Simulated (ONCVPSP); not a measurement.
# Pseudopotential generation for Au: ONCV, PBE

Do these settings give a usable potential? It is generated, then checked for transferability, scattering, ghosts and hardness.

Method: ONCVPSP 4.0.1, PBE, scalar-relativistic.

### Step 1. Starting point

Typed settings, in words:

```json
{
 "element": "gold (Au, Z = 79)",
 "type": "optimised norm-conserving Vanderbilt (ONCV)",
 "frozen core": "[Kr] 4d10 4f14",
 "valence charge": "19",
 "reference configuration": "5s2 5p6 5d8 (charge +3)",
 "partial waves": "5s: rc 1.30 bohr, ncon 4, nbas 8, qcut 9.2 1/bohr, 3 projectors, debl 3.3 Ha; 5p: rc 1.05 bohr, ncon 4, nbas 8, qcut 7.8 1/bohr, 1 projector; 5d: rc 1.90 bohr, ncon 4, nbas 8, qcut 7.3 1/bohr, 2 projectors, debl 1 Ha",
 "local potential": "polynomial inside 0.70 bohr (lpopt 1, dvloc0 2 Ha)",
 "core correction": "Teter function, parameters optimised by the program"
}
```

An earlier all-electron run gives the scale for the radii.

All-electron outer shells of the reference configuration (PBE, scalar-relativistic, ld1.x):

```csv
shell,level (eV),outermost node (bohr),outermost maximum (bohr)
4f,-117.74,–,0.37
5p,-95.68,0.52,0.96
5d,-40.63,0.56,1.18
6s,-33.27,1.09,2.05
6p,-23.63,1.27,2.50
```

### Step 2. Generating the potential

The input, Au.dat:

```
# ATOM AND REFERENCE CONFIGURATION
# atsym  z   nc   nv     iexc    psfile
  Au 79.00   10    3        4      upf
#
#   n    l    f
    1    0    2.00
    2    0    2.00
    2    1    6.00
    3    0    2.00
    3    1    6.00
    3    2   10.00
    4    0    2.00
    4    1    6.00
    4    2   10.00
    4    3   14.00
    5    0    2.00
    5    1    6.00
    5    2    8.00
#
# PSEUDOPOTENTIAL AND OPTIMIZATION
# lmax
    2
#
#   l,   rc,      ep,       ncon, nbas, qcut
    0    1.30    0.00    4    8    9.20
    1    1.05    0.00    4    8    7.80
    2    1.90    0.00    4    8    7.30
#
# LOCAL POTENTIAL
# lloc, lpopt,  rc(5),   dvloc0
    4    1    0.70    2.00
#
# VANDERBILT-KLEINMAN-BYLANDER PROJECTORs
# l, nproj, debl
    0    3    3.30
    1    1    3.80
    2    2    1.00
#
# MODEL CORE CHARGE
# icmod, fcfact, rcfact
    4    0.75    0.00
#
# LOG DERIVATIVE ANALYSIS
# epsh1, epsh2, depsh
   -7.00    5.00    0.04
#
# OUTPUT GRID
# rlmax, drl
    6.00    0.01
#
# TEST CONFIGURATIONS
# ncnf
    4
# nvcnf
#   n    l    f
    4
    5    0    2.00
    5    1    6.00
    5    2   10.00
    6    0    1.00
#
    3
    5    0    2.00
    5    1    6.00
    5    2   10.00
#
    3
    5    0    2.00
    5    1    6.00
    5    2    9.00
#
    3
    5    0    2.00
    5    1    6.00
    5    2    7.00
#
```

Run with:

```sh
$ oncvpsp.x < Au.dat > Au.out
```

Output in Au.out (without the consistency checks and plot data):

```text
ONCVPSP  (Optimized Norm-Conservinng Vanderbilt PSeudopotential)
scalar-relativistic version 4.0.1

#   n    l    f        energy (Ha)
    1    0    2.00    -2.9702770E+03
    2    0    2.00    -5.2517380E+02
    2    1    6.00    -4.5411922E+02
    3    0    2.00    -1.2498366E+02
    3    1    6.00    -1.0437852E+02
    3    2   10.00    -8.2392472E+01
    4    0    2.00    -2.8181947E+01
    4    1    6.00    -2.1426871E+01
    4    2   10.00    -1.3323102E+01
    4    3   14.00    -4.3267358E+00
    5    0    2.00    -5.3159918E+00
    5    1    6.00    -3.5161866E+00
    5    2    8.00    -1.4930647E+00

Reference configufation results
  iterations    21
  all-electron total energy (Ha)   -1.90095003D+04

Begin loop to  construct optimized pseudo wave functions
and semi-local pseudopoentials for all angular momenta

WARNING wellstate: negative energy specified for n= 6 l=  0
WARNING scattering state with energy  0.25000000
WARNING will be used for the first projector

   Wellstate for l =  0  n =  8
     eigenvalue =   0.2500
     asymptotic potential =   0.7500
     half-point radius =  4.8896

   Wellstate for l =  0  n =  9
     eigenvalue =   3.5500
     asymptotic potential =   4.0500
     half-point radius =  3.1408

Calculating optimized projector #   1

 for l=   0

    Fraction of norm inside rc  0.891368
    Optimizing pswf for qcut=   9.21 a_B^-1,  ecut=  42.41 Ha
    Residual kinetic energy error=  1.67D-05 Ha

    Energy error per electron        Cutoff
         Ha          eV             Ha
         0.01000     0.27211       27.87
         0.00100     0.02721       33.90
         0.00010     0.00272       38.52
         0.00001     0.00027       51.96

Calculating optimized projector #   2

 for l=   0

    Fraction of norm inside rc  0.017872
    Optimizing pswf for qcut=   9.21 a_B^-1,  ecut=  42.41 Ha
    Residual kinetic energy error=  6.77D-06 Ha

    Energy error per electron        Cutoff
         Ha          eV             Ha
         0.01000     0.27211       21.03
         0.00100     0.02721       29.59
         0.00010     0.00272       36.05
         0.00001     0.00027       42.01

Calculating optimized projector #   3

 for l=   0

    Fraction of norm inside rc  0.023183
    Optimizing pswf for qcut=   9.21 a_B^-1,  ecut=  42.41 Ha
    Residual kinetic energy error=  2.46D-05 Ha

    Energy error per electron        Cutoff
         Ha          eV             Ha
         0.01000     0.27211       24.86
         0.00100     0.02721       33.01
         0.00010     0.00272       38.98
         0.00001     0.00027       50.54

Calculating optimized projector #   1

 for l=   1

    Fraction of norm inside rc  0.525132
    Optimizing pswf for qcut=   7.78 a_B^-1,  ecut=  30.28 Ha
    Residual kinetic energy error=  9.47D-03 Ha

    Energy error per electron        Cutoff
         Ha          eV             Ha
         0.01000     0.27211       30.17
         0.00100     0.02721      137.89
         0.00010     0.00272      181.76
         0.00001     0.00027      231.31

WARNING wellstate: negative energy specified for n= 6 l=  2
WARNING scattering state with energy  0.25000000
WARNING will be used for the first projector

   Wellstate for l =  2  n =  7
     eigenvalue =   0.2500
     asymptotic potential =   0.7500
     half-point radius =  4.6439

Calculating optimized projector #   1

 for l=   2

    Fraction of norm inside rc  0.823341
    Optimizing pswf for qcut=   7.29 a_B^-1,  ecut=  26.57 Ha
    Residual kinetic energy error=  5.23D-06 Ha

    Energy error per electron        Cutoff
         Ha          eV             Ha
         0.01000     0.27211       15.86
         0.00100     0.02721       19.84
         0.00010     0.00272       22.96
         0.00001     0.00027       26.37

Calculating optimized projector #   2

 for l=   2

    Fraction of norm inside rc  0.052435
    Optimizing pswf for qcut=   7.29 a_B^-1,  ecut=  26.57 Ha
    Residual kinetic energy error=  2.39D-06 Ha

    Energy error per electron        Cutoff
         Ha          eV             Ha
         0.01000     0.27211       13.10
         0.00100     0.02721       18.04
         0.00010     0.00272       21.82
         0.00001     0.00027       25.00

Construct Vanderbilt / Kleinmman-Bylander projectors

B matrix Hermiticity error, ll=   0
   1   2    6.5669E-04
   1   3   -1.0684E-03
   2   3    9.2234E-05

  Orthonormal projector coefficients  3.4655E+01  6.4968E+00  8.9040E-01

B matrix Hermiticity error, ll=   2
   1   2   -1.6093E-04

  Orthonormal projector coefficients  1.3970E+01  1.5004E+00

Model core correction analysis
  based on d2Exc/dn_idn_j

d2excae - all-electron derivatives

   -3.030430D-02   -2.616812D-02   -1.501659D-02
   -2.616818D-02   -2.567597D-02   -1.843400D-02
   -1.501661D-02   -1.843397D-02   -2.095647D-02

d2excps - pseudofunction derivatives with no core correction

   -4.576483D-02   -3.552723D-02   -1.886349D-02
   -3.552823D-02   -3.151521D-02   -2.081760D-02
   -1.886404D-02   -2.081767D-02   -2.193901D-02

rms 2nd derivative error    7.380593E-03

rmatch, rhocmatch    0.7870   20.6699

Coarse scan for minimum error
  matrix elements: rms 2nd-derivative errors (mHa)
  column index : amplitude prefactor to rhocmatch
  row index : scale prefactor to rmatch

         1.500  2.000  2.500  3.000  3.500  4.000  4.500  5.000  5.500  6.000

  1.0    5.835  5.567  5.369  5.203  5.055  4.919  4.791  4.669  4.552  4.441
  1.1    5.216  4.805  4.481  4.206  3.961  3.738  3.532  3.339  3.158  2.987
  1.2    4.536  3.970  3.512  3.119  2.771  2.456  2.167  1.900  1.652  1.421
  1.3    3.816  3.093  2.498  1.987  1.534  1.128  0.761  0.442  0.244  0.356
  1.4    3.077  2.203  1.480  0.864  0.357  0.322  0.724  1.133  1.520  1.882
  1.5    2.345  1.346  0.587  0.499  1.033  1.589  2.107  2.586  3.029  3.442
  1.6    1.662  0.711  0.830  1.534  2.228  2.864  3.443  3.974  4.462  4.913
  1.7    1.132  0.936  1.753  2.604  3.377  4.072  4.699  5.269  5.790  6.269
  1.8    1.006  1.669  2.690  3.625  4.456  5.196  5.858  6.456  6.999  7.495
  1.9    1.363  2.456  3.584  4.581  5.455  6.226  6.911  7.526  8.081  8.585

Nelder-Mead iteration
 converged in  22 steps
amplitude prefactor, scale prefactor
    4.4461    1.3535

Optimized Teter model core charge

d2excps - pseudofunction derivatives with core correction

   -3.045799D-02   -2.604024D-02   -1.533344D-02
   -2.604031D-02   -2.539938D-02   -1.849555D-02
   -1.533346D-02   -1.849551D-02   -2.106212D-02

rms 2nd derivative error    1.978653E-04

Pseudoatom total energy -134.594799

Diagnostic tests using Vanderbilt-Kleinman-Bylander pseudopotentials
  1 or more projectors used as specified by nproj input data

   l    rcore       rmatch      e in        delta e   norm test  slope test

   0   1.3008089   1.3403042  -5.3159918   0.0000316   1.0002986   1.0003102
   0   1.3008089   1.3403042   0.2500000   0.0001741   1.0006301   1.0006301
   0   1.3008089   1.3403042   3.5500000   0.0003525   1.0006325   1.0006325

   1   1.0550770   1.0871114  -3.5161866  -0.0000533   0.9999972   1.0000648

   2   1.9075865   1.9655050  -1.4930647  -0.0000009   1.0001133   1.0001292
   2   1.9075865   1.9655050   0.2500000   0.0000271   1.0003103   1.0003103

 Testing for bound ghosts
   n   l    E NL Schr. Eq   E Basis Diag.   E Cutoff

       0                       -6.060899    206.98  WARNING - GHOST(-)
   1   0       -5.315960       -5.315958    206.98

   2   1       -3.516240       -3.515198    199.05

   3   2       -1.493066       -1.493029     94.92

 Testing for highly-localized positive-energy ghosts
       l    <radius>/rc     E Basis Diag.   E Cutoff

       1        0.426551       -1.673688    199.05  WARNING - GHOST(+)

Test configuration 0

   n   l     f        eae           eps        diff
   1   0  2.0000-2970.27701397
   2   0  2.0000 -525.17380356
   2   1  6.0000 -454.11921575
   3   0  2.0000 -124.98366221
   3   1  6.0000 -104.37851569
   3   2 10.0000  -82.39247151
   4   0  2.0000  -28.18194718
   4   1  6.0000  -21.42687137
   4   2 10.0000  -13.32310224
   4   3 14.0000   -4.32673582
   5   0  2.0000   -5.31599183   -5.31596024    3.16D-05
   5   1  6.0000   -3.51618655   -3.51623984   -5.33D-05
   5   2  8.0000   -1.49306472   -1.49306565   -9.30D-07

    Total energies and differences
      AE_ref= -1.90095003D+04  AE_tst= -1.90095003D+04  dif=  0.00D+00
      PS_ref= -1.34594799D+02  PS_tst= -1.34594799D+02  dif=  5.68D-14
      PSP excitation error= -5.68D-14

Test configuration 1

   n   l     f        eae           eps        diff
   1   0  2.0000-2968.92589778
   2   0  2.0000 -523.82239757
   2   1  6.0000 -452.76777819
   3   0  2.0000 -123.63495332
   3   1  6.0000 -103.02982059
   3   2 10.0000  -81.04334170
   4   0  2.0000  -26.83501075
   4   1  6.0000  -20.08010982
   4   2 10.0000  -11.97652401
   4   3 14.0000   -2.98117312
   5   0  2.0000   -3.98249004   -3.98261879   -1.29D-04
   5   1  6.0000   -2.19696170   -2.19706906   -1.07D-04
   5   2 10.0000   -0.25273410   -0.25280902   -7.49D-05
   6   0  1.0000   -0.21176012   -0.21179024   -3.01D-05

    Total energies and differences
      AE_ref= -1.90095003D+04  AE_tst= -1.90118705D+04  dif= -2.37D+00
      PS_ref= -1.34594799D+02  PS_tst= -1.36965661D+02  dif= -2.37D+00
      PSP excitation error=  7.21D-04

Test configuration 2

   n   l     f        eae           eps        diff
   1   0  2.0000-2969.23845579
   2   0  2.0000 -524.13205489
   2   1  6.0000 -453.07748944
   3   0  2.0000 -123.94533868
   3   1  6.0000 -103.34021348
   3   2 10.0000  -81.35347159
   4   0  2.0000  -27.14592613
   4   1  6.0000  -20.39101133
   4   2 10.0000  -12.28732625
   4   3 14.0000   -3.29206627
   5   0  2.0000   -4.29519845   -4.29580559   -6.07D-04
   5   1  6.0000   -2.51159431   -2.51186909   -2.75D-04
   5   2 10.0000   -0.56330305   -0.56339017   -8.71D-05

    Total energies and differences
      AE_ref= -1.90095003D+04  AE_tst= -1.90115247D+04  dif= -2.02D+00
      PS_ref= -1.34594799D+02  PS_tst= -1.36619696D+02  dif= -2.02D+00
      PSP excitation error=  5.25D-04

Test configuration 3

   n   l     f        eae           eps        diff
   1   0  2.0000-2969.72618425
   2   0  2.0000 -524.62115712
   2   1  6.0000 -453.56656093
   3   0  2.0000 -124.43344283
   3   1  6.0000 -103.82830940
   3   2 10.0000  -81.84179869
   4   0  2.0000  -27.63340372
   4   1  6.0000  -20.87845512
   4   2 10.0000  -12.77477372
   4   3 14.0000   -3.77917787
   5   0  2.0000   -4.77767282   -4.77801320   -3.40D-04
   5   1  6.0000   -2.98759060   -2.98778508   -1.94D-04
   5   2  9.0000   -1.00452237   -1.00460378   -8.14D-05

    Total energies and differences
      AE_ref= -1.90095003D+04  AE_tst= -1.90107453D+04  dif= -1.24D+00
      PS_ref= -1.34594799D+02  PS_tst= -1.35840100D+02  dif= -1.25D+00
      PSP excitation error=  3.26D-04

Test configuration 4

   n   l     f        eae           eps        diff
   1   0  2.0000-2970.88198894
   2   0  2.0000 -525.78092415
   2   1  6.0000 -454.72640163
   3   0  2.0000 -125.58666662
   3   1  6.0000 -104.98150209
   3   2 10.0000  -82.99619056
   4   0  2.0000  -28.78200560
   4   1  6.0000  -22.02668465
   4   2 10.0000  -13.92270553
   4   3 14.0000   -4.92506231
   5   0  2.0000   -5.89987958   -5.89934986    5.30D-04
   5   1  6.0000   -4.08733150   -4.08717036    1.61D-04
   5   2  7.0000   -2.02064539   -2.02045565    1.90D-04

    Total energies and differences
      AE_ref= -1.90095003D+04  AE_tst= -1.90077470D+04  dif=  1.75D+00
      PS_ref= -1.34594799D+02  PS_tst= -1.32841021D+02  dif=  1.75D+00
      PSP excitation error= -3.97D-04
```

Run time: 4.8 s. Hardware: 1 thread of Intel Xeon 6975P-C, shared host.

The projector energies used in the s channel were -5.316, 0.250, 3.550 Ha; the program set a typed value aside. The projector energies used in the d channel were -1.493, 0.250 Ha; the program set a typed value aside.

All-electron and pseudo partial waves u(r) = r·R(r), from the program's wave files:

```csv
r (bohr),5d AE,5d PS
0.095,0.2986,0.0025
0.190,0.0139,0.0189
0.285,-0.3768,0.0602
0.380,-0.4366,0.1318
0.475,-0.2485,0.2326
0.570,0.0335,0.3558
0.665,0.3123,0.4899
0.760,0.5444,0.6217
0.855,0.7171,0.7387
0.950,0.8326,0.8314
1.045,0.8996,0.8944
1.140,0.9282,0.9265
1.235,0.9278,0.9303
1.330,0.9066,0.9110
1.425,0.8710,0.8751
1.520,0.8261,0.8286
1.615,0.7756,0.7766
1.710,0.7222,0.7224
1.805,0.6680,0.6680
1.900,0.6145,0.6144
1.995,0.5625,0.5624
2.090,0.5128,0.5128
2.185,0.4659,0.4659
2.280,0.4220,0.4219
2.375,0.3812,0.3811
2.470,0.3435,0.3435
```

Densities times 4π (e/bohr³); a dash where the program caps the true core:

```csv
r (bohr),pseudo valence,true core,model core
0.095,0.2215,–,89.61
0.285,2.83,–,73.18
0.475,10.37,–,48.39
0.665,17.98,62.16,25.44
0.855,19.88,11.38,10.27
1.045,14.79,2.342,2.985
1.235,8.865,0.5415,0.5427
1.425,4.867,0.1364,0.04028
1.615,2.595,0.03633,9.655e-05
1.805,1.386,0.01007,0.001859
1.995,0.747,0.002872,0.0003202
2.185,0.4058,0.0008356,2.158e-05
2.375,0.2219,0.0002472,8.181e-05
```

### Step 3. The configuration tests of the same run

The tests as a table, with energies relative to 5s2 5p6 5d8.

| valence configuration | charge | ΔE all-electron (eV) | error AE − PS (meV) |
| --- | --- | --- | --- |
| 5s2 5p6 5d10 6s1 | 0 | -64.495 | +20 |
| 5s2 5p6 5d10 | +1 | -55.086 | +14 |
| 5s2 5p6 5d9 | +2 | -33.877 | +8.9 |
| 5s2 5p6 5d7 | +4 | 47.712 | -11 |

### Step 4. Does it scatter like the atom?

Taken from the files of the generation run. The phase is arctan(r·R′/R) of the radial function R, unwrapped, with energies in Ha. A pole is an energy at which the radial function vanishes at the test radius. The pseudo phase is shifted by a multiple of π to meet the all-electron one at the reference energy. Levels narrower than the energy grid can be missing from the poles. The last column is the largest difference on the grid between −0.5 and +0.5 Ha.

| channel | radius (bohr) | reference (Ha) | poles AE | poles PS | window around the reference with phases within 0.05 rad (Ha) | largest difference near zero (rad) |
| --- | --- | --- | --- | --- | --- | --- |
| s | 1.32 | -5.32 | -3.96 | -6.07, -3.96 | above -6.0 | 0.000 |
| p | 1.07 | -3.52 | 2.91 | -1.77, 4.12 | -5.5 to -2.1 | 3.099 |
| d | 1.93 | -1.49 | -0.86 | -0.86 | the whole range | 0.000 |

Phases (rad) along the scan:

```csv
E (Ha),p AE,p PS,d AE,d PS
-6.96,0.605,0.548,1.387,1.387
-6.32,0.337,0.273,1.373,1.373
-5.68,-0.026,-0.081,1.354,1.354
-5.04,-0.417,-0.448,1.330,1.330
-4.40,-0.740,-0.750,1.296,1.296
-3.76,-0.967,-0.968,1.243,1.243
-3.12,-1.122,-1.123,1.141,1.141
-2.48,-1.230,-1.247,0.855,0.855
-1.84,-1.308,-1.462,-0.588,-0.588
-1.20,-1.368,-4.410,-1.438,-1.438
-0.56,-1.416,-4.501,-1.653,-1.653
0.08,-1.454,-4.550,-1.804,-1.804
0.72,-1.486,-4.588,-2.030,-2.030
1.36,-1.514,-4.618,-2.685,-2.685
2.00,-1.539,-4.644,-3.923,-3.923
2.64,-1.562,-4.667,-4.357,-4.358
3.28,-1.583,-4.688,-4.513,-4.513
3.92,-1.602,-4.707,-4.594,-4.594
4.56,-1.622,-4.725,-4.646,-4.647
```

### Step 5. Convergence and ghost test

From the same output: the cutoffs (Ha) at which the residual kinetic energy of the hardest occupied pseudo-wave falls to 1 and 0.1 mHa per electron are 138 Ha and 182 Ha.

The program's own ghost test: GHOST(-) flagged for s at -164.9 eV; GHOST(+) flagged for p at -45.5 eV.

Cutoff (Ha) at which the first wave of each channel reaches a given error (Ha per electron):

```csv
error,s,p,d
1.0e-02,27.9,30.2,15.9
3.2e-03,31.1,55.7,18.1
1.0e-03,33.9,137.9,19.8
3.2e-04,36.3,167.4,21.6
1.0e-04,38.5,181.8,23.0
3.2e-05,41.4,194.3,24.4
1.0e-05,52.0,231.3,26.4
```

### Step 6. Results

```
                                                quantity                                            value
  cutoffs for 1 and 0.1 mHa per electron, occupied waves                                138 Ha and 182 Ha
                                            bound ghosts                                  s at -164.93 eV
                                          GHOST(+) flags                                      p at -46 eV
                            largest test error (AE − PS)                    +20 meV, for 5s2 5p6 5d10 6s1
largest phase difference near zero energy, channels read                                        3.099 rad
 rms error of d²Exc/dn², without and with the model core                                7.38 and 0.20 mHa
                 projector energies reset by the program  s: -5.316, 0.250, 3.550 Ha; d: -1.493, 0.250 Ha
```

What this shows: It has a bound ghost (s), a state that the atom doesn't have, and that rules the file out. By total energies transferability is good: the largest error is 20 meV on 64.5 eV, for 5s2 5p6 5d10 6s1. Atomic tests can pass in spite of a ghost, since they solve only for the levels asked. By its cutoff, 138 Ha for the looser tolerance, it is very hard. At the looser tolerance the 5p wave is the slowest; 5s needs 34 Ha. Of the channels read, p scatters worst near zero energy, by up to 3.10 rad. A step near π is an extra or missing state, not a misfit of shape. The pseudo curves have poles with no partner nearby in the atom's: s at -6.07 Ha, p at -1.77 Ha. The program also flags highly localised states, GHOST(+) (p). These are tests on the free atom; a crystal test is still owed.
